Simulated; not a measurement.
# BeBrCl: the cost of one run

Program: an electronic-structure code. Level of theory: DFT PBE, scalar-relativistic, plane waves, PAW. These are calculated values, not measurements.

## (1) The structure to begin with

It takes space group Cm (No. 8, monoclinic). Conventional cell: a = 5.561 Å, b = 3.265 Å, c = 17.000 Å, α = 90.00°, β = 90.00°, γ = 90.00°. Be (site symmetry m) is surrounded by 3 Cl at 2.23 to 2.24 Å and 3 Br at 2.35 to 2.36 Å. Br (site symmetry m) has 3 Be at 2.35 to 2.36 Å in its first shell of neighbours. Cl (site symmetry m) has 3 Be at 2.23 to 2.24 Å in its first shell of neighbours.

Structure file:

```
Be Br Cl
1.0
     3.22424    0.00000    0.00000
    -1.57103    2.81559    0.00000
     0.00000    0.00000   17.00000
Be Br Cl
1 1 1
Cartesian
  0.8266 1.4078 8.3920
  2.4431 0.4586 9.8271
  -0.7899 2.3570 7.1729
```

A structure generator made this guess: Janus sheet modelled on a layer of FeCl2, with Be on the Fe sites. The dimensions are guesses.

Only a and b are periodic; c spans vacuum, so the box's volume, pressure and space group aren't properties of the sheet.

## (2) The guess as it stands, on a coarse mesh

Input file input.yaml:

```yaml
crystal:
  lattice:
    - [3.22423833, 0.0, 0.0]
    - [-1.57103456, 2.81559247, 0.0]
    - [0.0, 0.0, 17.0]
  atoms:
    - { symbol: Be, position: [0.5, 0.5, 0.49364706] }
    - { symbol: Br, position: [0.83710791, 0.16289209, 0.57806231] }
    - { symbol: Cl, position: [0.16289209, 0.83710791, 0.42193769] }
  periodic: [true, true, false]
basis:
  ecutwfc: 420
kpoints:
  mp_grid: { grid: [6, 6, 1] }
hamiltonian:
  xc: pbe
scf:
  occupations: { method: gaussian, width: 0.1 }
  lower_state_search: "off"
output:
  forces: true
  stress: true
  eigenvalues: true
```

Command:

```
$ dft run input.yaml --threads 1 --pin off --max-ram 2560MiB --backend cpu --events-out ev --progress --plain --runs-dir out
```

What time and memory should one allow on 1 thread of Intel Xeon at 2.50GHz (Skylake/Cascade Lake), shared host?

About 12 s, with a peak of 0.42 GiB.
